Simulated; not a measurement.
# YOF: the cost of one run

Method: DFT LDA, scalar-relativistic, plane waves, PAW.

3 further runs of the same task are left out: 1 that didn't finish, 2 set aside as unsound or not needed.

## (1) The starting structure

It takes space group R-3m (No. 166, trigonal). Conventional cell: a = 3.738 Å, b = 3.738 Å, c = 18.574 Å, α = 90.00°, β = 90.00°, γ = 120.00°. Y (site symmetry 3m) is surrounded by 4 O at 2.23 to 2.24 Å and 4 F at 2.37 to 2.39 Å. Around O (site symmetry 3m) lie 4 Y at 2.23 to 2.24 Å. F (site symmetry 3m) is surrounded by 4 Y at 2.37 to 2.39 Å.

Coordinates:

```cif
data_structure
_symmetry_space_group_name_H-M 'R-3m:H'
_symmetry_Int_Tables_number 166
_cell_length_a 3.7375
_cell_length_b 3.7375
_cell_length_c 18.5742
_cell_angle_alpha 90.000
_cell_angle_beta 90.000
_cell_angle_gamma 120.000
_cell_volume 224.70
loop_
_atom_site_label
_atom_site_type_symbol
_atom_site_symmetry_multiplicity
_atom_site_Wyckoff_symbol
_atom_site_fract_x
_atom_site_fract_y
_atom_site_fract_z
_atom_site_occupancy
Y1 Y 6 c 0.33333 0.66667 0.90847 1
O1 O 6 c 0.33333 0.66667 0.78787 1
F1 F 6 c 0.66667 0.33333 0.70292 1
```

It is built from the cell relaxed beforehand with the same method (12.48 Å³/atom).

## (2) Zero of the scan

Contents of input.yaml:

```yaml
crystal:
  lattice:
    - [1.868768323, -3.2368016829, 0.0]
    - [3.7375366459, 0.0, 0.0]
    - [1.868768323, -1.0789338943, 12.3827847112]
  atoms:
    - { symbol: "Y", position: [0.8790985701, 0.8790985701, 0.3627042898] }
    - { symbol: "Y", position: [0.3790985701, 0.3790985701, 0.8627042898] }
    - { symbol: "Y", position: [0.6209014299, 0.6209014299, 0.1372957102] }
    - { symbol: "Y", position: [0.1209014299, 0.1209014299, 0.6372957102] }
    - { symbol: O, position: [0.939397347, 0.939397347, 0.1818079589] }
    - { symbol: O, position: [0.439397347, 0.439397347, 0.6818079589] }
    - { symbol: O, position: [0.560602653, 0.560602653, 0.3181920411] }
    - { symbol: O, position: [0.060602653, 0.060602653, 0.8181920411] }
    - { symbol: F, position: [0.8152064307, 0.8152064307, 0.5543807078] }
    - { symbol: F, position: [0.3152064307, 0.3152064307, 0.0543807078] }
    - { symbol: F, position: [0.6847935693, 0.6847935693, 0.9456192922] }
    - { symbol: F, position: [0.1847935693, 0.1847935693, 0.4456192922] }
basis:
  ecutwfc: 420
kpoints:
  mp_grid: { grid: [6, 6, 8] }
hamiltonian:
  xc: lda
scf:
  occupations: { method: gaussian, width: 0.05 }
output:
  forces: true
  stress: true
  eigenvalues: true
  write_density: true
  write_potential: true
  elf: true
  volumetric_format: npy
```

The run is started by

```bash
$ dft run input.yaml --threads 2 --pin off --max-ram 5120MiB --backend cpu --events-out ev --progress --plain --runs-dir out
```

Q: Estimate wall time and peak memory on 2 threads of Arm Neoverse V2, shared host.

About 28 s, with a peak of 0.76 GiB.
